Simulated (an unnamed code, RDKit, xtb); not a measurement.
# C3H7FO3S: which of the isomers drawn lies lowest?

A sample of isomers of C3H7FO3S is drawn. Aim: find which of them has the lowest free energy at 298.15 K, then its properties. The sample is small against all isomers, and the most stable one of this formula need not be in it.

The funnel: GFN2-xTB relaxations, single points with a density functional, relaxations at B3LYP/def2-SVP, harmonic vibrations (at GFN2-xTB), and a last energy at a higher level. All values are calculated.

## 1. Possible bonding patterns

Isomers were taken from a list of plausible structures; this is a sample, not all of them. That gives 8 candidates.

```tsv
label	SMILES	spin
c193	COCS(=O)(=O)CF	singlet
c349	C[C@H](F)CS(=O)(=O)O	singlet
c431	CCS(=O)(=O)OCF	singlet
c529	CCOS(=O)(=O)CF	singlet
c744	CO[C@H](F)S(C)(=O)=O	singlet
c831	CS(=O)(=O)[C@H](F)CO	singlet
c843	COS(=O)(=O)CCF	singlet
c927	CC(C)(F)S(=O)(=O)O	singlet
```

Candidates are built by distance geometry, with a force field where one applies, in up to four conformers (letters a to d).

## 2. Cheap relaxation of all starts

All 26 starts are relaxed the same way. One of them, c431d (taken from a list of plausible isomers, embedded by distance geometry and MMFF94), in full:

Contents of start.xyz:

```xyz
15
c431d
C      0.380310     2.158582    -1.864786
C      1.086759     0.807011    -1.884698
C      0.732722    -0.231070     1.320291
F      1.854837     0.451428     1.036860
O     -1.126120    -0.581128    -1.981566
O      0.965335    -1.669928    -1.092205
O     -0.177810     0.063182     0.178178
S      0.155461    -0.554382    -1.225622
H      0.984150     2.928822    -2.283747
H     -0.567719     2.067981    -2.424752
H      0.137902     2.455409    -0.832733
H      1.389602     0.518482    -2.911551
H      1.983204     0.864243    -1.301249
H      0.277568     0.135633     2.202834
H      0.894250    -1.294160     1.371709
```

Command:

```
$ xtb start.xyz --gfn 2 --opt
```

Log, shortened:

```text
* xtb version 6.7.1
[...]
          :  # basis functions                  45          :
[...]
          :  # electrons                        50          :
[...]
          :  Hamiltonian                  GFN2-xTB          :
[...]
          :  net charge                          0          :
          :  unpaired electrons                  0          :
[...]
   *** convergence criteria satisfied after 11 iterations ***
[...]
   *** GEOMETRY OPTIMIZATION CONVERGED AFTER 13 ITERATIONS ***
[...]
   *** convergence criteria satisfied after 3 iterations ***
[...]
         ::                     SUMMARY                     ::
         :::::::::::::::::::::::::::::::::::::::::::::::::::::
         :: total energy             -30.182464046477 Eh    ::
         :: gradient norm              0.000664135877 Eh/a0 ::
         :: HOMO-LUMO gap              7.676710095867 eV    ::
         ::.................................................::
         :: SCC energy               -30.395650579651 Eh    ::
         :: -> isotropic ES            0.078369393016 Eh    ::
         :: -> anisotropic ES         -0.009239862379 Eh    ::
         :: -> anisotropic XC         -0.003328435363 Eh    ::
         :: -> dispersion             -0.011402509625 Eh    ::
         :: repulsion energy           0.213186533174 Eh    ::
         :: add. restraining           0.000000000000 Eh    ::
         :: total charge              -0.000000000000 e     ::
         :::::::::::::::::::::::::::::::::::::::::::::::::::::
[...]
        25        2.0000           -0.4429456             -12.0532 (HOMO)
        26                         -0.1608317              -4.3765 (LUMO)
[...]
     #   Z          covCN         q      C6AA      α(0)
     1   6          3.823    -0.126    22.905     6.811
     2   6          3.797    -0.157    23.544     6.909
     3   6          3.649     0.242    17.138     5.947
     4   9          0.783    -0.249    11.754     4.050
     5   8          0.860    -0.557    25.087     6.715
     6   8          0.860    -0.589    25.856     6.818
     7   8          1.709    -0.413    21.086     6.200
     8  16          3.784     1.296    98.576    16.710
     9   1          0.925     0.075     2.035     2.231
    10   1          0.925     0.073     2.051     2.240
    11   1          0.925     0.067     2.117     2.275
    12   1          0.925     0.085     1.929     2.172
    13   1          0.925     0.092     1.860     2.133
    14   1          0.924     0.088     1.903     2.157
[...]
molecular dipole:
                 x           y           z       tot (Debye)
 q only:        0.617       1.051       0.082
   full:        0.649       1.038       0.278       3.192
molecular quadrupole (traceless):
[...]
          | TOTAL ENERGY              -30.182464046477 Eh   |
          | GRADIENT NORM               0.000664135877 Eh/α |
          | HOMO-LUMO GAP               7.676710095867 eV   |
           -------------------------------------------------
[...]
```

## 3. Distinct minima at GFN2-xTB

26 of the 26 relaxations converged. 26 distinct structures remain, the lowest 22 here:

```tsv
label	start	SMILES after	spin	energy (kcal/mol)
c431d	drawn	CCS(=O)(=O)OCF	singlet	0.0
c927a	drawn	CC(C)(F)S(=O)(=O)O	singlet	0.3
c431c	drawn	CCS(=O)(=O)OCF	singlet	0.4
c431b	drawn	CCS(=O)(=O)OCF	singlet	1.1
c349a	drawn	C[C@H](F)CS(=O)(=O)O	singlet	1.5
c349b	drawn	C[C@H](F)CS(=O)(=O)O	singlet	3.1
c349c	drawn	C[C@H](F)CS(=O)(=O)O	singlet	4.4
c431a	drawn	CCS(=O)(=O)OCF	singlet	5.8
c843d	drawn	COS(=O)(=O)CCF	singlet	7.9
c843b	drawn	COS(=O)(=O)CCF	singlet	9.5
c843a	drawn	COS(=O)(=O)CCF	singlet	10.1
c843c	drawn	COS(=O)(=O)CCF	singlet	10.2
c529b	drawn	CCOS(=O)(=O)CF	singlet	11.9
c529c	drawn	CCOS(=O)(=O)CF	singlet	12.0
c529a	drawn	CCOS(=O)(=O)CF	singlet	14.9
c831d	drawn	CS(=O)(=O)[C@H](F)CO	singlet	29.2
c831c	drawn	CS(=O)(=O)[C@H](F)CO	singlet	30.0
c744a	drawn	CO[C@H](F)S(C)(=O)=O	singlet	30.9
c831b	drawn	CS(=O)(=O)[C@H](F)CO	singlet	31.8
c744b	drawn	CO[C@H](F)S(C)(=O)=O	singlet	32.4
c744c	drawn	CO[C@H](F)S(C)(=O)=O	singlet	33.3
c831a	drawn	CS(=O)(=O)[C@H](F)CO	singlet	33.9
```

## 4. Second filter: single points

A choice of the minima (the low ones first, few conformers of a pattern, up to a cap) and the lowest that fell apart get a single point at r2SCAN-D4/def2-SVP on the tight-binding geometry, and one at HF/STO-3G for comparison. The lowest singlets are also tried as triplets at the same geometry (label ending in t). Within 30 kcal/mol but not screened, among others: c431b, c349c, c431a, c843a, c843c, c529a. The first, c431d:

Contents of input.yaml:

```yaml
crystal:
  periodic: [false, false, false]
  atoms:
    - {symbol: C, position_ang: [0.389525, 2.117158, -1.893271]}
    - {symbol: C, position_ang: [1.174238, 0.828819, -1.891065]}
    - {symbol: C, position_ang: [0.692022, -0.228927, 1.266408]}
    - {symbol: F, position_ang: [1.768656, 0.621066, 1.187981]}
    - {symbol: O, position_ang: [-1.142189, -0.467068, -1.906694]}
    - {symbol: O, position_ang: [0.824820, -1.693925, -1.085513]}
    - {symbol: O, position_ang: [-0.220521, 0.083657, 0.297861]}
    - {symbol: S, position_ang: [0.105723, -0.465936, -1.226570]}
    - {symbol: H, position_ang: [0.937192, 2.907432, -2.401338]}
    - {symbol: H, position_ang: [-0.558251, 1.955412, -2.400457]}
    - {symbol: H, position_ang: [0.183996, 2.432380, -0.873593]}
    - {symbol: H, position_ang: [1.436068, 0.493927, -2.890694]}
    - {symbol: H, position_ang: [2.058471, 0.859097, -1.263362]}
    - {symbol: H, position_ang: [0.235689, -0.076335, 2.250970]}
    - {symbol: H, position_ang: [1.085011, -1.246654, 1.136300]}
basis:
  gaussian:
    orbitals: def2-SVP
hamiltonian:
  xc: r2scan
  dispersion: d4
scf:
  lower_state_search: "off"
```

Command:

```
$ dft run input.yaml --threads 4 --pin off --max-ram 7830MiB --events-out events.jsonl --progress --plain --runs-dir runs
```

Log, shortened:

```text
Warning: RAYON_NUM_THREADS=4 ignored (pool sized by the plan → 4); use --threads N
Functional definition: r2SCAN
  name "r2SCAN"
[...]
1662 factors; their error is unknown
[...]
mean field -22897.29156836 eV, -841.4599447956 hartree, gradient 8.0e-6 eV, S^2 0.000000; 0 other end points of the search recorded, 0 dependent functions left out
reference -22897.29157754 eV, -841.4599451330 hartree; 37, 37 occupied and 114, 114 virtual orbitals, 1662 factors
Total energy: -22897.39404747 eV, -841.4637108333 hartree
Checks for a lower state left out: stability, starts, cluster_reference, orbital_swaps, neighbouring_geometries, increment
```

Wall time 2.5 s (4 threads of Arm Neoverse V1, shared host); peak memory 0.21 GiB.

Relative energies in kcal/mol, each column from its lowest structure that stays in one piece:

```tsv
label	SMILES	spin	GFN2-xTB	HF/STO-3G	r2SCAN-D4/def2-SVP
c349a	C[C@H](F)CS(=O)(=O)O	singlet	1.5	10.4	0.0
c927a	CC(C)(F)S(=O)(=O)O	singlet	0.3	6.2	0.4
c349b	C[C@H](F)CS(=O)(=O)O	singlet	3.1	8.9	3.4
c431d	CCS(=O)(=O)OCF	singlet	0.0	0.0	4.5
c431c	CCS(=O)(=O)OCF	singlet	0.4	0.1	4.8
c831d	CS(=O)(=O)[C@H](F)CO	singlet	29.2	3.5	14.0
c843d	COS(=O)(=O)CCF	singlet	7.9	11.6	15.1
c843b	COS(=O)(=O)CCF	singlet	9.5	7.1	15.8
c529b	CCOS(=O)(=O)CF	singlet	11.9	14.6	18.0
c529c	CCOS(=O)(=O)CF	singlet	12.0	14.8	18.2
c927at	CC(C)(F)S(=O)(=O)O	triplet	–	–	163.2
c349at	C[C@H](F)CS(=O)(=O)O	triplet	–	–	186.8
```

Measured from c349a, GFN2-xTB misplaces c831d by 14 kcal/mol against r2SCAN-D4/def2-SVP, so minima dropped on its energies alone could hide the lowest isomer.

## 5. Relaxing the best candidates

6 candidates are relaxed at B3LYP/def2-SVP (chosen among the lowest in one piece, one conformer a pattern). The first, c349a:

Contents of input.yaml:

```yaml
crystal:
  periodic: [false, false, false]
  atoms:
    - symbol: C
      position_ang: [-1.879990, -0.089795, -0.189651]
    - symbol: C
      position_ang: [-0.592369, -0.384113, -0.941708]
    - symbol: C
      position_ang: [0.652115, -0.272265, -0.090996]
    - symbol: F
      position_ang: [-0.647595, -1.685723, -1.428049]
    - symbol: O
      position_ang: [1.832592, -0.203218, -2.461971]
    - symbol: O
      position_ang: [3.269699, -0.308485, -0.467044]
    - symbol: O
      position_ang: [2.031057, -2.283021, -1.152233]
    - symbol: S
      position_ang: [2.077133, -0.689732, -1.140394]
    - symbol: H
      position_ang: [-1.882601, 0.943454, 0.142217]
    - symbol: H
      position_ang: [-2.733401, -0.255590, -0.841825]
    - symbol: H
      position_ang: [-1.968177, -0.744675, 0.673773]
    - symbol: H
      position_ang: [-0.485056, 0.248245, -1.830782]
    - symbol: H
      position_ang: [0.660019, -0.978589, 0.733073]
    - symbol: H
      position_ang: [0.808081, 0.738630, 0.266858]
    - symbol: H
      position_ang: [1.381834, -2.602519, -1.784537]
basis:
  gaussian:
    orbitals: def2-SVP
hamiltonian:
  xc: {name: B3LYP}
scf:
  lower_state_search: "off"
relax:
  f_tol: 0.006
```

Command:

```
$ dft run input.yaml --threads 4 --pin off --max-ram 7830MiB --events-out events.jsonl --progress --plain --runs-dir runs
```

Log, shortened:

```text
Warning: RAYON_NUM_THREADS=4 ignored (pool sized by the plan → 4); use --threads N
[...]
Functional definition: B3LYP
  name "B3LYP"
[...]
1618 factors; integrals over basis functions are off by at most 3.0e-4 eV
[...]
mean field -22904.23349760 eV, -841.7150559899 hartree, gradient 3.3e-6 eV, S^2 0.000000; 0 other end points of the search recorded, 0 dependent functions left out
[...]
reference -22904.23373291 eV, -841.7150646371 hartree; 37, 37 occupied and 114, 114 virtual orbitals, 1618 factors
relax step   1: F+E_penalty+E_count = -22904.23349760 eV  Δ(F+E_penalty+E_count) = +0.000e0 eV  max|allowed force component| = 2.063e0 eV/Å  Δτ_max = 0.0000 Å  (17 SCF iters, accepted)
[...]
relax step   4: F+E_penalty+E_count = -22904.41586976 eV  Δ(F+E_penalty+E_count) = -9.628e-3 eV  max|allowed force component| = 2.603e-1 eV/Å  Δτ_max = 0.0379 Å  (21 SCF iters, accepted)
[...]
Atom 6 at     2.017542    -2.292607    -1.238147 Å, force     0.002032    -0.001261     0.000548 eV/Å
Atom 7 at     2.151071    -0.671844    -1.128158 Å, force     0.001029    -0.000391     0.000708 eV/Å
Atom 8 at    -1.881895     0.929199     0.148421 Å, force     0.000491     0.000085     0.000060 eV/Å
Atom 9 at    -2.759108    -0.300513    -0.800768 Å, force    -0.001329    -0.000001     0.000750 eV/Å
Atom 10 at    -1.934734    -0.766976     0.714860 Å, force     0.001557    -0.000085    -0.001018 eV/Å
Atom 11 at    -0.553423     0.208149    -1.872871 Å, force    -0.000659    -0.000126     0.000273 eV/Å
Atom 12 at     0.685573    -0.900357     0.730220 Å, force    -0.000525     0.000269    -0.000319 eV/Å
Atom 13 at     0.808592     0.785155     0.137259 Å, force    -0.001161    -0.000071     0.000225 eV/Å
Atom 14 at     1.179765    -2.488898    -1.701111 Å, force    -0.001056    -0.000368    -0.000650 eV/Å
Dipole moment:    -1.028640     0.150043     0.359975 e Å
Checks for a lower state left out: stability, starts, cluster_reference, orbital_swaps, neighbouring_geometries, increment
```

It took 35 s on 4 threads of Arm Neoverse V1, shared host; peak memory 0.41 GiB.

Energy change by step (eV): 0.0000, -0.1327, -0.1727, -0.1824, -0.1865, -0.1939, -0.1960, -0.1974, -0.1977, -0.1977, -0.1977, -0.1977.

After the run. Bond lengths: C1–C2 1.515 Å, C2–C3 1.521 Å, C2–F4 1.410 Å, C3–S8 1.817 Å, O5–S8 1.460 Å, O6–S8 1.451 Å, O7–S8 1.630 Å, C1–H9 1.101 Å, C1–H10 1.100 Å, C1–H11 1.101 Å, C2–H12 1.102 Å, C3–H13 1.100 Å, C3–H14 1.100 Å, O7–H15 0.977 Å. Some angles: C1–C2–C3 113.6°, C1–C2–F4 108.4°, C3–C2–F4 108.0°, C2–C3–S8 112.7°, C3–S8–O5 107.4°, C3–S8–O6 109.1°, C3–S8–O7 101.1°, O5–S8–O6 122.1°, O5–S8–O7 109.5°, O6–S8–O7 105.7°.

## 6. Ranking at B3LYP/def2-SVP

```tsv
label	spin	r2SCAN-D4/def2-SVP (kcal/mol)	B3LYP/def2-SVP, relaxed (kcal/mol)	time
c349a	singlet	0.0	0.0	35 s
c927a	singlet	0.4	2.4	44 s
c431d	singlet	4.5	3.7	23 s
c843d	singlet	15.1	13.2	57 s
c831d	singlet	14.0	13.5	29 s
c529b	singlet	18.0	15.9	97 s
```

c349a: Bond lengths: C1–C2 1.515 Å, C2–C3 1.521 Å, C2–F4 1.410 Å, C3–S8 1.817 Å, O5–S8 1.460 Å, O6–S8 1.451 Å, O7–S8 1.630 Å, C1–H9 1.101 Å, C1–H10 1.100 Å, C1–H11 1.101 Å, C2–H12 1.102 Å, C3–H13 1.100 Å, C3–H14 1.100 Å, O7–H15 0.977 Å. Some angles: C1–C2–C3 113.6°, C1–C2–F4 108.4°, C3–C2–F4 108.0°, C2–C3–S8 112.7°, C3–S8–O5 107.4°, C3–S8–O6 109.1°, C3–S8–O7 101.1°, O5–S8–O6 122.1°, O5–S8–O7 109.5°, O6–S8–O7 105.7°.

c927a: Bond lengths: C1–C2 1.518 Å, C2–C3 1.516 Å, C2–F4 1.375 Å, C2–S8 1.873 Å, O5–S8 1.465 Å, O6–S8 1.452 Å, O7–S8 1.645 Å, C1–H9 1.099 Å, C1–H10 1.099 Å, C1–H11 1.101 Å, C3–H12 1.098 Å, C3–H13 1.099 Å, C3–H14 1.101 Å, O7–H15 0.973 Å. Some angles: C1–C2–C3 115.4°, C1–C2–F4 109.4°, C1–C2–S8 107.0°, C3–C2–F4 109.5°, C3–C2–S8 109.8°, F4–C2–S8 105.3°, C2–S8–O5 108.3°, C2–S8–O6 108.7°, C2–S8–O7 101.1°, O5–S8–O6 122.1°.

c431d: Bond lengths: C1–C2 1.521 Å, C3–F4 1.375 Å, C3–O7 1.395 Å, C2–S8 1.808 Å, O5–S8 1.452 Å, O6–S8 1.460 Å, O7–S8 1.681 Å, C1–H9 1.101 Å, C1–H10 1.099 Å, C1–H11 1.099 Å, C2–H12 1.102 Å, C2–H13 1.099 Å, C3–H14 1.101 Å, C3–H15 1.101 Å. Some angles: C1–C2–S8 113.2°, F4–C3–O7 110.2°, C3–O7–S8 118.4°, C2–S8–O5 110.1°, C2–S8–O6 109.1°, C2–S8–O7 101.3°, O5–S8–O6 122.3°, O5–S8–O7 104.3°, O6–S8–O7 107.7°, C1–C2–H12 112.9°.

c843d: Bond lengths: C2–C3 1.513 Å, C3–F4 1.383 Å, C1–O5 1.438 Å, C2–S8 1.817 Å, O5–S8 1.633 Å, O6–S8 1.463 Å, O7–S8 1.453 Å, C1–H9 1.099 Å, C1–H10 1.098 Å, C1–H11 1.099 Å, C2–H12 1.100 Å, C2–H13 1.101 Å, C3–H14 1.103 Å, C3–H15 1.102 Å. Some angles: C2–C3–F4 110.9°, C3–C2–S8 115.0°, C1–O5–S8 119.5°, C2–S8–O5 102.6°, C2–S8–O6 108.5°, C2–S8–O7 106.9°, O5–S8–O6 109.2°, O5–S8–O7 105.9°, O6–S8–O7 122.0°, C2–C3–H14 109.2°.

## 7. Harmonic analysis of the finalists

The lowest few in one piece go on as finalists (c843d, c831d, c529b drop out). In this search the thermal terms come from GFN2-xTB at its own nearest minimum. The first, c349a:

Contents of start.xyz:

```xyz
15
c349a
C     -1.871846    -0.122778    -0.175650
C     -0.616502    -0.420454    -0.970287
C      0.665222    -0.262880    -0.165878
F     -0.684053    -1.753192    -1.426063
O      1.991138    -0.079080    -2.452934
O      3.325999    -0.430320    -0.312161
O      2.017542    -2.292607    -1.238147
S      2.151071    -0.671844    -1.128158
H     -1.881895     0.929199     0.148421
H     -2.759108    -0.300513    -0.800768
H     -1.934734    -0.766976     0.714860
H     -0.553423     0.208149    -1.872871
H      0.685573    -0.900357     0.730220
H      0.808592     0.785155     0.137259
H      1.179765    -2.488898    -1.701111
```

Command:

```
$ xtb start.xyz --gfn 2 --ohess tight
```

Log, shortened:

```text
* xtb version 6.7.1
[...]
          :  # basis functions                  45          :
[...]
          :  # electrons                        50          :
[...]
          :  Hamiltonian                  GFN2-xTB          :
[...]
          :  net charge                          0          :
          :  unpaired electrons                  0          :
[...]
   *** convergence criteria satisfied after 12 iterations ***
[...]
   *** GEOMETRY OPTIMIZATION CONVERGED AFTER 16 ITERATIONS ***
[...]
   *** convergence criteria satisfied after 3 iterations ***
[...]
         ::                     SUMMARY                     ::
         :::::::::::::::::::::::::::::::::::::::::::::::::::::
         :: total energy             -30.180009441703 Eh    ::
         :: gradient norm              0.000203046320 Eh/a0 ::
         :: HOMO-LUMO gap              8.033712276118 eV    ::
         ::.................................................::
         :: SCC energy               -30.398884381189 Eh    ::
         :: -> isotropic ES            0.082396093732 Eh    ::
         :: -> anisotropic ES         -0.006762620463 Eh    ::
         :: -> anisotropic XC         -0.002963359022 Eh    ::
         :: -> dispersion             -0.010885276552 Eh    ::
         :: repulsion energy           0.218874939486 Eh    ::
         :: add. restraining           0.000000000000 Eh    ::
         :: total charge              -0.000000000000 e     ::
         :::::::::::::::::::::::::::::::::::::::::::::::::::::
[...]
        25        2.0000           -0.4415887             -12.0162 (HOMO)
        26                         -0.1463551              -3.9825 (LUMO)
[...]
molecular dipole:
                 x           y           z       tot (Debye)
 q only:       -1.791       0.178       0.843
   full:       -1.947       0.089       0.852       5.407
molecular quadrupole (traceless):
[...]
          | TOTAL ENERGY              -30.180009441703 Eh   |
          | TOTAL ENTHALPY            -30.062705839420 Eh   |
          | TOTAL FREE ENERGY         -30.107088878528 Eh   |
          | GRADIENT NORM               0.000203031973 Eh/α |
[...]
```

## 8. Thermal terms of the finalists

As xtb prints them, at 298.15 K, with its own treatment of low modes:

```tsv
label	SMILES	spin	lowest mode (cm⁻¹)	zero-point (kcal/mol)	G − E (kcal/mol)
c349a	C[C@H](F)CS(=O)(=O)O	singlet	61	67.2	45.8
c927a	CC(C)(F)S(=O)(=O)O	singlet	53	66.3	44.6
c431d	CCS(=O)(=O)OCF	singlet	50	67.6	45.8
```

## 9. Last filter: a higher level

Single points at CCSD(T)/def2-SVP + MP2/def2-TZVPP - MP2/def2-SVP on the refined geometries decide the order.

c349a, CCSD(T)/def2-SVP:

Contents of input.yaml:

```yaml
crystal:
  periodic: [false, false, false]
  atoms:
    - {symbol: C, position_ang: [-1.871846, -0.122778, -0.175650]}
    - {symbol: C, position_ang: [-0.616502, -0.420454, -0.970287]}
    - {symbol: C, position_ang: [0.665222, -0.262880, -0.165878]}
    - {symbol: F, position_ang: [-0.684053, -1.753192, -1.426063]}
    - {symbol: O, position_ang: [1.991138, -0.079080, -2.452934]}
    - {symbol: O, position_ang: [3.325999, -0.430320, -0.312161]}
    - {symbol: O, position_ang: [2.017542, -2.292607, -1.238147]}
    - {symbol: S, position_ang: [2.151071, -0.671844, -1.128158]}
    - {symbol: H, position_ang: [-1.881895, 0.929199, 0.148421]}
    - {symbol: H, position_ang: [-2.759108, -0.300513, -0.800768]}
    - {symbol: H, position_ang: [-1.934734, -0.766976, 0.714860]}
    - {symbol: H, position_ang: [-0.553423, 0.208149, -1.872871]}
    - {symbol: H, position_ang: [0.685573, -0.900357, 0.730220]}
    - {symbol: H, position_ang: [0.808592, 0.785155, 0.137259]}
    - {symbol: H, position_ang: [1.179765, -2.488898, -1.701111]}
basis:
  gaussian:
    orbitals: def2-SVP
correlation:
  method: ccsd_t
  frozen_orbitals: {H: 0, C: 1, O: 1, F: 1, S: 5}
```

Command:

```
$ dft run input.yaml --threads 4 --pin off --max-ram 7830MiB --events-out events.jsonl --progress --plain --runs-dir runs
```

Log, shortened:

```text
Warning: RAYON_NUM_THREADS=4 ignored (pool sized by the plan → 4); use --threads N
Functional definition: HF
  name "HF"
[...]
1471 factors; integrals over basis functions are off by at most 1.5e-3 eV
[...]
mean field -22821.42967184 eV, -838.6720715196 hartree, gradient 1.3e-6 eV, S^2 0.000000; 0 other end points of the search recorded, 0 dependent functions left out
12 core orbitals not correlated: weight in the atoms' cores, before any rotation towards them, 1.000 or more for the frozen orbitals, at most 0.000 for the correlated occupied ones
reference -22821.42967184 eV, -838.6720715196 hartree; 25, 25 occupied and 114, 114 virtual orbitals, 1471 factors
second order -35.70765017 eV of doubles, -0.00000000 eV of singles
cycle   1  -35.74813634 eV  change   -4.0e-2 eV  update   1.5e-1
[...]
cycle   9  -36.91555409 eV  change   -2.5e-5 eV  update   2.7e-5
perturbative correction -1.08809993 eV, -0.0399869350 hartree
Total energy: -22859.43332587 eV, -840.0686800453 hartree
```

Wall time 58 s (4 threads of Arm Neoverse V1, shared host); peak memory 1.5 GiB.

(Part 1 of 2 ends here.)
